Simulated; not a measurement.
# C3H8Si2: geometry optimisation

The task: find the minimum of C3H8Si2 nearest to the start.

The runs use an electronic-structure code; RKS r2SCAN0-D4/def2-SVP.

## (1) The starting structure

SMILES `[SiH3]C1C=C[SiH2]1`, 13 atoms, charge 0, spin multiplicity 1.

Atoms are counted from 1 here; the program's logs count them from 0.

Bond lengths: Si1–C2 1.894 Å, Si1–H6 1.507 Å, Si1–H7 1.506 Å, Si1–H8 1.509 Å, C2–C3 1.526 Å, C2–Si5 1.932 Å, C2–H9 1.113 Å, C3–C4 1.363 Å, C3–H10 1.110 Å, C4–Si5 1.871 Å, C4–H11 1.100 Å, Si5–H12 1.506 Å, Si5–H13 1.508 Å. Angles: C2–Si1–H6 109.8°, C2–Si1–H7 109.9°, C2–Si1–H8 111.5°, H6–Si1–H7 109.0°, H6–Si1–H8 108.2°, H7–Si1–H8 108.3°, Si1–C2–C3 116.0°, Si1–C2–Si5 117.4°, Si1–C2–H9 108.6°, C3–C2–Si5 83.5°, C3–C2–H9 114.0°, Si5–C2–H9 115.8°, C2–C3–C4 109.3°, C2–C3–H10 123.7°, C4–C3–H10 127.0°, C3–C4–Si5 90.4°, C3–C4–H11 127.1°, Si5–C4–H11 142.5° and more.

Geometry (Å):

| atom | x (Å) | y (Å) | z (Å) |
| --- | --- | --- | --- |
| Si1 | -1.5572 | 1.0978 | 0.1344 |
| C2 | 0.0856 | 0.2925 | 0.6236 |
| C3 | 0.1102 | -1.2333 | 0.6175 |
| C4 | 0.9654 | -1.6664 | -0.3507 |
| Si5 | 1.4272 | 0.1019 | -0.7536 |
| H6 | -1.3922 | 2.5938 | 0.0646 |
| H7 | -1.9966 | 0.5890 | -1.2133 |
| H8 | -2.6434 | 0.7888 | 1.1354 |
| H9 | 0.4328 | 0.7477 | 1.5780 |
| H10 | -0.5001 | -1.8611 | 1.2999 |
| H11 | 1.1818 | -2.7087 | -0.6268 |
| H12 | 2.8103 | 0.5658 | -0.3784 |
| H13 | 1.0968 | 0.6576 | -2.1159 |

## (2) Relaxation

Contents of input.yaml:

```yaml
crystal:
  periodic: [false, false, false]
  atoms:
    - { symbol: Si, position_ang: [-1.557245, 1.097846, 0.134415] }
    - { symbol: C, position_ang: [0.085595, 0.292536, 0.623617] }
    - { symbol: C, position_ang: [0.110156, -1.233343, 0.617514] }
    - { symbol: C, position_ang: [0.965439, -1.666387, -0.350735] }
    - { symbol: Si, position_ang: [1.427204, 0.101887, -0.753612] }
    - { symbol: H, position_ang: [-1.392159, 2.593772, 0.064606] }
    - { symbol: H, position_ang: [-1.996615, 0.588951, -1.213343] }
    - { symbol: H, position_ang: [-2.643386, 0.788789, 1.135448] }
    - { symbol: H, position_ang: [0.432776, 0.747703, 1.578006] }
    - { symbol: H, position_ang: [-0.500134, -1.861098, 1.299945] }
    - { symbol: H, position_ang: [1.181817, -2.70869, -0.62682] }
    - { symbol: H, position_ang: [2.810289, 0.56579, -0.378421] }
    - { symbol: H, position_ang: [1.096764, 0.657644, -2.11592] }
basis:
  gaussian: { orbitals: def2-SVP }
hamiltonian:
  xc: { name: r2SCAN0 }
  dispersion: d4
output:
  forces: true
relax:
  f_tol: 0.003
  max_steps: 120
```

Launch:

```bash
$ dft run input.yaml --threads 1 --pin off --max-ram 2560MiB --backend cpu --events-out ev --progress --plain --runs-dir out
```

The log of the run, shortened:

```text
Warning: RAYON_NUM_THREADS=1 ignored (pool sized by the plan → 1); use --threads N
[...]
Functional definition: r2SCAN0
[...]
1286 factors; integrals over basis functions are off by at most 3.7e-4 eV
[...]
mean field -18984.04109660 eV, -697.6506424550 hartree, gradient 7.1e-5 eV, S^2 0.000000; 0 other end points of the search recorded, 0 dependent functions left out
[...]
reference -18984.04110602 eV, -697.6506428009 hartree; 27, 27 occupied and 91, 91 virtual orbitals, 1286 factors
relax step   1: F+E_penalty+E_count = -18984.13824619 eV  Δ(F+E_penalty+E_count) = +0.000e0 eV  max|allowed force component| = 4.055e-1 eV/Å  Δτ_max = 0.0000 Å  (25 SCF iters, accepted)
[...]
relax step   3: F+E_penalty+E_count = -18984.17861945 eV  Δ(F+E_penalty+E_count) = -3.556e-3 eV  max|allowed force component| = 3.112e-2 eV/Å  Δτ_max = 0.0125 Å  (30 SCF iters, accepted)
[...]
relax step   5: F+E_penalty+E_count = -18984.17876944 eV  Δ(F+E_penalty+E_count) = -6.213e-5 eV  max|allowed force component| = 9.103e-3 eV/Å  Δτ_max = 0.0033 Å  (23 SCF iters, accepted)
[...]
relax step   7: F+E_penalty+E_count = -18984.17880429 eV  Δ(F+E_penalty+E_count) = -9.313e-6 eV  max|allowed force component| = 3.528e-3 eV/Å  Δτ_max = 0.0029 Å  (20 SCF iters, accepted)
[...]
relax step   8: F+E_penalty+E_count = -18984.17877574 eV  Δ(F+E_penalty+E_count) = +2.855e-5 eV  max|allowed force component| = 4.006e-2 eV/Å  Δτ_max = 0.0010 Å  (20 SCF iters, rejected (line search))
[...]
mean field -18984.08168661 eV, -697.6521341100 hartree, gradient 1.2e-5 eV, S^2 0.000000; 1 other end points of the search recorded, 0 dependent functions left out
[...]
reference -18984.08169596 eV, -697.6521344538 hartree; 27, 27 occupied and 91, 91 virtual orbitals, 1286 factors
Total energy: -18984.17881523 eV, -697.6557035213 hartree
Atom 0 at    -1.548666     1.089653     0.134589 Å, force    -0.000145    -0.000616     0.000409 eV/Å
Atom 1 at     0.086636     0.301253     0.609673 Å, force     0.000840     0.000766     0.000508 eV/Å
Atom 2 at     0.111554    -1.216905     0.605610 Å, force    -0.000419    -0.000613     0.000140 eV/Å
Atom 3 at     0.952734    -1.652155    -0.352925 Å, force    -0.000811    -0.000034     0.000523 eV/Å
Atom 4 at     1.416068     0.099505    -0.746280 Å, force     0.000128    -0.000234    -0.000769 eV/Å
Atom 5 at    -1.398789     2.569791     0.067941 Å, force     0.000035    -0.000117     0.000036 eV/Å
Atom 6 at    -1.985096     0.585552    -1.197141 Å, force     0.000373     0.000320    -0.000258 eV/Å
Atom 7 at    -2.613972     0.769767     1.127754 Å, force    -0.000103    -0.000158    -0.000184 eV/Å
Atom 8 at     0.433352     0.745272     1.555795 Å, force    -0.000513     0.000310    -0.000235 eV/Å
Atom 9 at    -0.486267    -1.836495     1.286047 Å, force     0.000313     0.000334     0.000199 eV/Å
Atom 10 at     1.161771    -2.686578    -0.614812 Å, force     0.000372     0.000266    -0.000589 eV/Å
Atom 11 at     2.785223     0.543686    -0.367040 Å, force    -0.000162    -0.000213    -0.000019 eV/Å
Atom 12 at     1.105952     0.653053    -2.094510 Å, force     0.000094    -0.000011     0.000240 eV/Å
Dipole moment:     0.083682    -0.083336     0.101167 e Å
```

Run time: 69 s. Hardware: 1 thread of Intel Xeon Platinum 8375C at 2.90GHz (Ice Lake), shared host; peak memory 0.32 GiB.

The steps of the relaxation:

| step | energy from step 1 (eV) | largest force component (eV/Å) |
| --- | --- | --- |
| 1 | 0.0000 | 0.4055 |
| 2 | -0.0368 | 0.1247 |
| 3 | -0.0404 | 0.0311 |
| 4 | -0.0405 | 0.0219 |
| 5 | -0.0405 | 0.0091 |
| 6 | -0.0405 | 0.0059 |
| 7 | -0.0406 | 0.0035 |
| 8 | -0.0405 | 0.0401 |
| 9 | -0.0406 | 0.0008 |

Bond lengths before and after, largest changes first:

| bond | before (Å) | after (Å) | change (Å) |
| --- | --- | --- | --- |
| C2–Si5 | 1.932 | 1.910 | -0.022 |
| Si1–H8 | 1.509 | 1.491 | -0.018 |
| Si5–H13 | 1.508 | 1.490 | -0.018 |
| Si5–H12 | 1.506 | 1.489 | -0.018 |
| Si1–H6 | 1.507 | 1.489 | -0.017 |
| C4–Si5 | 1.871 | 1.854 | -0.017 |
| Si1–C2 | 1.894 | 1.877 | -0.017 |
| Si1–H7 | 1.506 | 1.489 | -0.017 |

## (3) Summary of results

| quantity | value |
| --- | --- |
| energy gained | 0.0406 eV |
| root mean square move | 0.025 Å |
| dipole moment | 0.75 D |

Bond lengths: Si1–C2 1.877 Å, Si1–H6 1.489 Å, Si1–H7 1.489 Å, Si1–H8 1.491 Å, C2–C3 1.518 Å, C2–Si5 1.910 Å, C2–H9 1.101 Å, C3–C4 1.348 Å, C3–H10 1.097 Å, C4–Si5 1.854 Å, C4–H11 1.087 Å, Si5–H12 1.489 Å, Si5–H13 1.490 Å. Angles: C2–Si1–H6 110.0°, C2–Si1–H7 109.8°, C2–Si1–H8 111.3°, H6–Si1–H7 109.0°, H6–Si1–H8 108.4°, H7–Si1–H8 108.3°, Si1–C2–C3 115.7°, Si1–C2–Si5 118.1°, Si1–C2–H9 108.8°, C3–C2–Si5 83.2°, C3–C2–H9 113.6°, Si5–C2–H9 115.7°, C2–C3–C4 109.6°, C2–C3–H10 123.6°, C4–C3–H10 126.8°, C3–C4–Si5 90.1°, C3–C4–H11 126.8°, Si5–C4–H11 143.1° and more. No frequencies were computed here.
